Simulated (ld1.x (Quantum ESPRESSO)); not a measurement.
**How the radius of the model core shapes a PAW potential for V**

Aim: generate and test one potential in full, then change the radius of the model core and see what happens to hardness, ghosts and transferability.

The numbers are computed with ld1.x (Quantum ESPRESSO) 7.5 (PBEsol, scalar-relativistic, spin-unpolarised reference atom).

1 further run of the same task is left out (set aside as unsound or not needed).

## 1. The design

Typed settings, in words:

* element: vanadium (V, Z = 23)
* type: PAW
* frozen core: [Ne]
* valence charge: 13
* reference configuration: 3s2 3p6 3d4 4s1 4p0
* partial waves: 3s (bound): rcut 1.25, rcutus 1.30 bohr; 4s (bound): rcut 1.25, rcutus 1.30 bohr; 3p (bound): rcut 1.45, rcutus 1.90 bohr; 4p (bound, empty): rcut 1.45, rcutus 1.90 bohr; 3d (bound): rcut 2.20, rcutus 2.60 bohr; 3d channel at 2.1 Ry: rcut 2.20, rcutus 2.60 bohr
* local potential: all-electron potential smoothed inside 1.50 bohr (lloc = -1)
* core correction: Bessel-smoothed model core inside 0.74 bohr
* augmentation charge: PSQ, inside the norm-conserving radii

## 2. The first potential

File V.in:

```
 &input
   title='V', zed=23., rel=1, dft='PBESOL', iswitch=3,
   config='[Ar] 3d4 4s1 4p0',
   nld=3, rlderiv=2.85, eminld=-7.0, emaxld=5.0, deld=0.02
 /
 &inputp
   pseudotype=3, lpaw=.true., tm=.true., lloc=-1, rcloc=1.50,
   nlcc=.true., new_core_ps=.true., rcore=0.74,
   which_augfun='PSQ', rmatch_augfun_nc=.true.,
   file_pseudopw='V.UPF', file_wfcaegen='ae.wfc', file_wfcncgen='nc.wfc', file_beta='beta', file_chi='chi', file_wfcusgen='us.wfc'
 /
6
3S  1  0   2.00   0.00  1.25  1.30  0.0
4S  2  0   1.00   0.00  1.25  1.30  0.0
3P  2  1   6.00   0.00  1.45  1.90  0.0
4P  3  1   0.00   0.00  1.45  1.90  0.0
3D  3  2   4.00   0.00  2.20  2.60  0.0
3D  3  2   0.00   2.10  2.20  2.60  0.0
 &test
   configts(1)='3s2 3p6 3d4 4s1 4p0'
 /
```

Started as:

```
$ ld1.x < V.in > V.out
```

Output in V.out (without the banner and most projector matrices):

```text
     Program LD1 v.7.5
     --------------------------- All-electron run ----------------------------

     V
     scalar relativistic calculation

     atomic number is 23.00
     dft =PBESOL   lsd =0 sic =0 latt =0  beta=0.20 tr2=1.0E-14
     Exchange-correlation= PBESOL
                           (   1   4  10   8   0   0   0)
     mesh =1181 r(mesh) = 100.93793 a.u. xmin = -7.00 dx = 0.01250
     1 Ry =  13.60569312 eV, c = 137.03599908

     n l     nl                  e(Ry)          e(Ha)          e(eV)
     1 0     1S 1( 2.00)      -393.5718      -196.7859     -5354.8165
     2 0     2S 1( 2.00)       -43.9331       -21.9666      -597.7403
     2 1     2P 1( 6.00)       -36.6535       -18.3267      -498.6962
     3 0     3S 1( 2.00)        -4.8783        -2.4391       -66.3721
     3 1     3P 1( 6.00)        -2.9718        -1.4859       -40.4340
     3 2     3D 1( 4.00)        -0.1794        -0.0897        -2.4409
     4 0     4S 1( 1.00)        -0.2854        -0.1427        -3.8826
     4 1     4P 1( 0.00)        -0.0752        -0.0376        -1.0231

     final scf error:  6.9E-15 reached in  27 iterations

     Etot =   -1895.928879 Ry,    -947.964439 Ha,  -25795.426508 eV

     Ekin =    1913.215930 Ry,     956.607965 Ha,   26030.628823 eV
     Encl =   -4520.378999 Ry,   -2260.189499 Ha,  -61502.889459 eV
     Eh   =     799.666558 Ry,     399.833279 Ha,   10880.017784 eV
     Exc  =     -88.432368 Ry,     -44.216184 Ha,   -1203.183655 eV

     normalization and overlap integrals

     s(1S/1S) =  1.000000  <r> =   0.0665  <r2> =    0.0059  r(max) =   0.0435
     s(2S/2S) =  1.000000  <r> =   0.3085  <r2> =    0.1125  r(max) =   0.2565
     s(2P/2P) =  1.000000  <r> =   0.2742  <r2> =    0.0927  r(max) =   0.2074
     s(3S/3S) =  1.000000  <r> =   0.9547  <r2> =    1.0536  r(max) =   0.8204
     s(3P/3P) =  1.000000  <r> =   1.0280  <r2> =    1.2501  r(max) =   0.8517
     s(3D/3D) =  1.000000  <r> =   1.6924  <r2> =    4.1598  r(max) =   0.9181
     s(4S/4S) =  1.000000  <r> =   3.5582  <r2> =   14.7262  r(max) =   2.8994
     s(4P/4P) =  1.000000  <r> =   5.2692  <r2> =   33.3115  r(max) =   4.0129

     ------------------------ End of All-electron run ------------------------

     --------------------- Generating PAW atomic setup --------------------

      Generating local potential from pseudized AE potential:
      Matching radius rcloc =   1.5000

      Local pseudo, rcloc= 1.514 Estimated cut-off energy=    10.84 Ry

      Computing core charge for nlcc:

       r > 0.74 : true rho core
      Core charge pseudized with two Bessel functions
      Integrated core pseudo-charge :   1.79
      Wfc-us  3S rcutus= 1.303  Estimated cut-off energy=    30.33 Ry
      Wfc-us  4S rcutus= 1.303  Estimated cut-off energy=    55.25 Ry
      Wfc-us  3P rcutus= 1.896  Estimated cut-off energy=    23.81 Ry
      Wfc-us  4P rcutus= 1.896  Estimated cut-off energy=    45.12 Ry
      Wfc-us  3D rcutus= 2.623  Estimated cut-off energy=    16.86 Ry
      Wfc-us  3D rcutus= 2.623  Estimated cut-off energy=    16.37 Ry

     Required augmentation: PSQ   radius:    2.600000

     Q pseudized with Bessel functions
     Expected ecutrho=     216.8866 due to l1=  0   l2=  2

     Estimated PAW energy = -211.303592 Ryd

     The PAW screened D coefficients
     4.31102     1.12618     0.00000     0.00000     0.00000     0.00000
     1.12618     0.28232     0.00000     0.00000     0.00000     0.00000
     0.00000     0.00000    -1.95965     0.14009     0.00000     0.00000
     0.00000     0.00000     0.14009    -0.12589     0.00000     0.00000
     0.00000     0.00000     0.00000     0.00000    -0.39727     0.14732
     0.00000     0.00000     0.00000     0.00000     0.14732     0.32260

     The PAW descreened D coefficients (US)
    -0.91274    -0.38357     0.00000     0.00000     0.00000     0.00000
    -0.38357    -0.13511     0.00000     0.00000     0.00000     0.00000
     0.00000     0.00000     2.38162    -0.24698     0.00000     0.00000
     0.00000     0.00000    -0.24698    -1.54637     0.00000     0.00000
     0.00000     0.00000     0.00000     0.00000     3.37849     2.00375
     0.00000     0.00000     0.00000     0.00000     2.00375     1.21430

     ------------------- End of pseudopotential generation -------------------

     [... the all-electron block is printed once more ...]


     Computing logarithmic derivative in   2.84560
     Computing logarithmic derivative in   2.84560
     Computing the partial wave expansion
     R is outside the sphere for l=    0 j= 0.00
     R is outside the sphere for l=    0 j= 0.00
     R is outside the sphere for l=    1 j= 0.00
     R is outside the sphere for l=    1 j= 0.00
     R is outside the sphere for l=    2 j= 0.00
     R is outside the sphere for l=    2 j= 0.00

     ---------------------- Testing the pseudopotential ----------------------

     V
     scalar relativistic calculation

     atomic number is 23.00   valence charge is 13.00
     dft = SLA  PW   PSX  PSC   lsd =0 sic =0 latt =0  beta=0.20 tr2=1.0E-14
     mesh =1181 r(mesh) = 100.93793 xmin = -7.00 dx = 0.01250

     n l     nl             e AE (Ry)        e PS (Ry)    De AE-PS (Ry)
     1 0     3S   1( 2.00)       -4.87826       -4.87828        0.00002
     2 1     3P   1( 6.00)       -2.97185       -2.97187        0.00002
     3 2     3D   1( 4.00)       -0.17940       -0.17942        0.00001
     2 0     4S   1( 1.00)       -0.28537       -0.28537        0.00001
     3 1     4P   1( 0.00)       -0.07520       -0.07520       -0.00000

     eps = 2.5E-15  iter =  9

     Etot =   -1895.928879 Ry,    -947.964439 Ha,  -25795.426508 eV
     Etotps =  -211.303582 Ry,    -105.651791 Ha,   -2874.931687 eV

     Ekin =     166.177189 Ry,      83.088595 Ha,    2260.955840 eV
     Encl =    -408.460874 Ry,    -204.230437 Ha,   -5557.393304 eV
     Ehrt =     119.412417 Ry,      59.706208 Ha,    1624.688695 eV
     Ecxc =     -88.432313 Ry,     -44.216157 Ha,   -1203.182918 eV
     (Ecc =      -3.765676 Ry,      -1.882838 Ha,     -51.234636 eV)

     ---------------------- End of pseudopotential test ----------------------
```

Wall time 2.2 s (1 thread, shared host). (Generation and the later configuration tests together.)

All-electron and pseudo partial waves u(r) = r·R(r), from the program's wave files:

```
r (bohr)    4p AE    4p PS
   0.130   0.0868  -0.0293
   0.260   0.0561  -0.1084
   0.390  -0.0357  -0.2141
   0.520  -0.1124  -0.3160
   0.650  -0.1523  -0.3855
   0.780  -0.1575  -0.4046
   0.910  -0.1376  -0.3698
   1.040  -0.1019  -0.2918
   1.170  -0.0576  -0.1902
   1.300  -0.0096  -0.0861
   1.430   0.0390   0.0048
   1.560   0.0862   0.0758
   1.690   0.1309   0.1295
   1.820   0.1726   0.1726
   1.950   0.2110   0.2110
   2.080   0.2460   0.2460
   2.210   0.2777   0.2777
   2.340   0.3062   0.3062
   2.470   0.3317   0.3317
   2.600   0.3543   0.3543
   2.730   0.3742   0.3742
   2.860   0.3915   0.3915
   2.990   0.4064   0.4064
   3.120   0.4190   0.4190
   3.250   0.4294   0.4294
   3.380   0.4378   0.4378
```

## 3. Testing the new file in other configurations

File V.test.in:

```
 &input
   title='V', zed=23., rel=1, dft='PBESOL', iswitch=2,
   config='[Ar] 3d4 4s1 4p0'
 /
 &test
   file_pseudo='V.UPF', nconf=8,
   configts(1)='3s2 3p6 3d4 4s1 4p0',
   configts(2)='3s2 3p6 3d3 4s2 4p0',
   configts(3)='3s2 3p6 3d3 4s1 4p0',
   configts(4)='3s2 3p6 3d3 4s0 4p0',
   configts(5)='3s2 3p6 3d2 4s0 4p0',
   configts(6)='3s2 3p6 3d3 4s1.5 4p0',
   configts(7)='3s2 3p5 3d3 4s2 4p0',
   configts(8)='3s1 3p6 3d3 4s2 4p0'
 /
```

Started as:

```
$ ld1.x < V.test.in > V.test.out
```

V.test.out, the pseudopotential blocks, each with the warnings that came before it:

```text
     ---------------------- Testing the pseudopotential ----------------------

     V
     scalar relativistic calculation

     atomic number is 23.00   valence charge is 13.00
     dft =SLA  PW   PSX  PSC   lsd =0 sic =0 latt =0  beta=0.20 tr2=1.0E-14
     mesh =1181 r(mesh) = 100.93793 xmin = -7.00 dx = 0.01250

     n l     nl             e AE (Ry)        e PS (Ry)    De AE-PS (Ry)
     1 0     3S   1( 2.00)       -4.87826       -4.87828        0.00002
     2 1     3P   1( 6.00)       -2.97185       -2.97187        0.00002
     3 2     3D   1( 4.00)       -0.17940       -0.17942        0.00001
     2 0     4S   1( 1.00)       -0.28537       -0.28537        0.00001
     3 1     4P   1( 0.00)       -0.07520       -0.07520       -0.00000

     eps = 2.1E-15  iter =  8

     Etot =   -1895.928879 Ry,    -947.964439 Ha,  -25795.426508 eV
     Etotps =  -211.303582 Ry,    -105.651791 Ha,   -2874.931687 eV

     Ekin =     166.177189 Ry,      83.088595 Ha,    2260.955841 eV
     Encl =    -408.460874 Ry,    -204.230437 Ha,   -5557.393305 eV
     Ehrt =     119.412417 Ry,      59.706208 Ha,    1624.688696 eV
     Ecxc =     -88.432313 Ry,     -44.216157 Ha,   -1203.182918 eV
     (Ecc =      -3.765676 Ry,      -1.882838 Ha,     -51.234636 eV)

     ---------------------- End of pseudopotential test ----------------------

     ---------------------- Testing the pseudopotential ----------------------

     V
     [...]
     n l     nl             e AE (Ry)        e PS (Ry)    De AE-PS (Ry)
     1 0     3S   1( 2.00)       -5.14744       -5.14564       -0.00180
     2 1     3P   1( 6.00)       -3.23003       -3.22833       -0.00171
     3 2     3D   1( 3.00)       -0.38100       -0.37931       -0.00168
     2 0     4S   1( 2.00)       -0.34660       -0.34656       -0.00004
     3 1     4P   1( 0.00)       -0.10476       -0.10489        0.00013

     eps = 2.2E-15  iter = 23

     Etot =   -1895.971570 Ry,    -947.985785 Ha,  -25796.007356 eV
     Etotps =  -211.347019 Ry,    -105.673510 Ha,   -2875.522685 eV
     dEtot_ae =      -0.042692 Ry
     dEtot_ps =      -0.043438 Ry,   Delta E=       0.000746 Ry

     [...]
     ---------------------- End of pseudopotential test ----------------------

     ---------------------- Testing the pseudopotential ----------------------

     V
     [...]
     n l     nl             e AE (Ry)        e PS (Ry)    De AE-PS (Ry)
     1 0     3S   1( 2.00)       -5.70658       -5.70401       -0.00256
     2 1     3P   1( 6.00)       -3.78986       -3.78748       -0.00238
     3 2     3D   1( 3.00)       -0.93007       -0.92796       -0.00211
     2 0     4S   1( 1.00)       -0.80127       -0.80118       -0.00009
     3 1     4P   1( 0.00)       -0.50029       -0.50168        0.00138

     eps = 4.3E-15  iter = 17

     Etot =   -1895.401986 Ry,    -947.700993 Ha,  -25788.257764 eV
     Etotps =  -210.777473 Ry,    -105.388737 Ha,   -2867.773618 eV
     dEtot_ae =       0.526893 Ry
     dEtot_ps =       0.526108 Ry,   Delta E=       0.000785 Ry

     [...]
     ---------------------- End of pseudopotential test ----------------------

     ---------------------- Testing the pseudopotential ----------------------

     V
     [...]
     n l     nl             e AE (Ry)        e PS (Ry)    De AE-PS (Ry)
     1 0     3S   1( 2.00)       -6.35983       -6.35673       -0.00311
     2 1     3P   1( 6.00)       -4.44263       -4.43985       -0.00278
     3 2     3D   1( 3.00)       -1.56314       -1.56066       -0.00248
     2 0     4S   1( 0.00)       -1.29150       -1.29172        0.00022
     3 1     4P   1( 0.00)       -0.93631       -0.94185        0.00554  !

     eps = 3.9E-15  iter = 20

     Etot =   -1894.358087 Ry,    -947.179044 Ha,  -25774.054802 eV
     Etotps =  -209.733502 Ry,    -104.866751 Ha,   -2853.569665 eV
     dEtot_ae =       1.570791 Ry
     dEtot_ps =       1.570080 Ry,   Delta E=       0.000712 Ry

     [...]
     ---------------------- End of pseudopotential test ----------------------

     ---------------------- Testing the pseudopotential ----------------------

     V
     [...]
     n l     nl             e AE (Ry)        e PS (Ry)    De AE-PS (Ry)
     1 0     3S   1( 2.00)       -7.61131       -7.60671       -0.00459
     2 1     3P   1( 6.00)       -5.67140       -5.66708       -0.00433
     3 2     3D   1( 2.00)       -2.71285       -2.70589       -0.00696  !
     2 0     4S   1( 0.00)       -2.01921       -2.02117        0.00196
     3 1     4P   1( 0.00)       -1.58483       -1.67021        0.08538  !

     eps = 8.3E-15  iter = 15

     Etot =   -1892.237664 Ry,    -946.118832 Ha,  -25745.204971 eV
     Etotps =  -207.617721 Ry,    -103.808861 Ha,   -2824.783001 eV
     dEtot_ae =       3.691215 Ry
     dEtot_ps =       3.685860 Ry,   Delta E=       0.005354 Ry

     [...]
     ---------------------- End of pseudopotential test ----------------------

     ---------------------- Testing the pseudopotential ----------------------

     V
     [...]
     n l     nl             e AE (Ry)        e PS (Ry)    De AE-PS (Ry)
     1 0     3S   1( 2.00)       -5.41387       -5.41170       -0.00217
     2 1     3P   1( 6.00)       -3.49689       -3.49485       -0.00204
     3 2     3D   1( 3.00)       -0.64351       -0.64163       -0.00188
     2 0     4S   1( 1.50)       -0.56748       -0.56739       -0.00008
     3 1     4P   1( 0.00)       -0.29455       -0.29508        0.00053

     eps = 4.7E-15  iter = 17

     Etot =   -1895.743726 Ry,    -947.871863 Ha,  -25792.907379 eV
     Etotps =  -211.119191 Ry,    -105.559595 Ha,   -2872.422920 eV
     dEtot_ae =       0.185153 Ry
     dEtot_ps =       0.184391 Ry,   Delta E=       0.000762 Ry

     [...]
     ---------------------- End of pseudopotential test ----------------------

     ---------------------- Testing the pseudopotential ----------------------

     V
     [...]
     n l     nl             e AE (Ry)        e PS (Ry)    De AE-PS (Ry)
     1 0     3S   1( 2.00)       -6.22617       -6.21999       -0.00618  !
     2 1     3P   1( 5.00)       -4.28842       -4.28230       -0.00612  !
     3 2     3D   1( 3.00)       -1.34928       -1.34197       -0.00731  !
     2 0     4S   1( 2.00)       -0.93279       -0.93219       -0.00060
     3 1     4P   1( 0.00)       -0.59097       -0.62489        0.03393  !

     eps = 7.4E-15  iter = 26

     Etot =   -1892.233853 Ry,    -946.116926 Ha,  -25745.153119 eV
     Etotps =  -207.611848 Ry,    -103.805924 Ha,   -2824.703097 eV
     dEtot_ae =       3.695026 Ry
     dEtot_ps =       3.691733 Ry,   Delta E=       0.003293 Ry

     [...]
     ---------------------- End of pseudopotential test ----------------------

     Warning: n=3, l=2 expected 0 nodes, found 1
     ---------------------- Testing the pseudopotential ----------------------

     V
     [...]
     n l     nl             e AE (Ry)        e PS (Ry)    De AE-PS (Ry)
     1 0     3S   1( 1.00)       -6.24973       -6.24409       -0.00564  !
     2 1     3P   1( 6.00)       -4.31033       -4.30458       -0.00575  !
     3 2     3D   1( 3.00)       -1.36852       -1.36129       -0.00724  !
     2 0     4S   1( 2.00)       -0.93368       -0.93302       -0.00065
     3 1     4P   1( 0.00)       -0.59115       -0.62339        0.03224  !

     eps = 4.8E-15  iter = 15

     Etot =   -1890.295242 Ry,    -945.147621 Ha,  -25718.776981 eV
     Etotps =  -205.673242 Ry,    -102.836621 Ha,   -2798.327010 eV
     dEtot_ae =       5.633636 Ry
     dEtot_ps =       5.630340 Ry,   Delta E=       0.003296 Ry

     [...]
     ---------------------- End of pseudopotential test ----------------------
```

Energies count from the reference configuration 3s2 3p6 3d4 4s1 4p0; the error is all-electron less pseudo. A star marks tests that logged a warning.

| valence configuration | charge | ΔE all-electron (eV) | error AE − PS (meV) |
| --- | --- | --- | --- |
| 3s2 3p6 3d3 4s2 4p0 | 0 | -0.581 | +10 |
| 3s2 3p6 3d3 4s1 4p0 | +1 | 7.169 | +11 |
| 3s2 3p6 3d3 4s0 4p0 | +2 | 21.372 | +9.7 |
| 3s2 3p6 3d2 4s0 4p0 | +3 | 50.222 | +73 |
| 3s2 3p6 3d3 4s1.5 4p0 | +0.5 | 2.519 | +10 |
| 3s2 3p5 3d3 4s2 4p0 | +1 | 50.273 | +45 |
| 3s1 3p6 3d3 4s2 4p0 * | +1 | 76.650 | +45 |

## 4. Logarithmic derivatives

Taken from the files of the generation run. The phase is arctan(r·u′/u) with u = r·R, unwrapped, with energies in Ry. A pole is an energy at which the radial function vanishes at the test radius. The pseudo phase is shifted by a multiple of π to meet the all-electron one at the reference energy. Levels narrower than the energy grid can be missing from the poles. Left out: s, p, where the overlap operator is not positive , so their phases aren't trusted. The last column is the largest difference on the grid between −1 and +1 Ry.

| channel | radius (bohr) | reference (Ry) | poles AE | poles PS | window around the reference with phases within 0.05 rad (Ry) | largest difference near zero (rad) |
| --- | --- | --- | --- | --- | --- | --- |
| d | 2.85 | -0.18 | 0.02, 3.84 | 0.02, 3.85 | the whole range | 0.001 |

Phases (rad) along the scan:

```
E (Ry)    d AE    d PS
 -7.00   1.439   1.439
 -6.48   1.434   1.434
 -5.96   1.429   1.428
 -5.44   1.422   1.422
 -4.92   1.415   1.414
 -4.40   1.406   1.406
 -3.88   1.395   1.395
 -3.36   1.383   1.382
 -2.84   1.367   1.366
 -2.32   1.345   1.345
 -1.80   1.315   1.315
 -1.28   1.266   1.266
 -0.76   1.153   1.153
 -0.24  -0.304  -0.305
  0.28  -1.768  -1.769
  0.80  -2.003  -2.004
  1.32  -2.499  -2.500
  1.84  -3.807  -3.807
  2.36  -4.384  -4.384
  2.88  -4.567  -4.567
  3.40  -4.659  -4.659
  3.92  -4.721  -4.720
  4.44  -4.774  -4.771
  4.96  -4.831  -4.824
```

## 5. Cutoff and ghost test in a Bessel basis

This step uses the generator's waves and projectors in a separate script. Basis: spherical Bessel functions vanishing at 20 bohr, q² up to the cutoff; potential fixed at the reference.

No cutoffs are read. The overlap operator is not positive in s, p (lowest eigenvalue -0.479), so the test is not defined there. The ghost test is not conclusive.

[end of part 1 of 2]
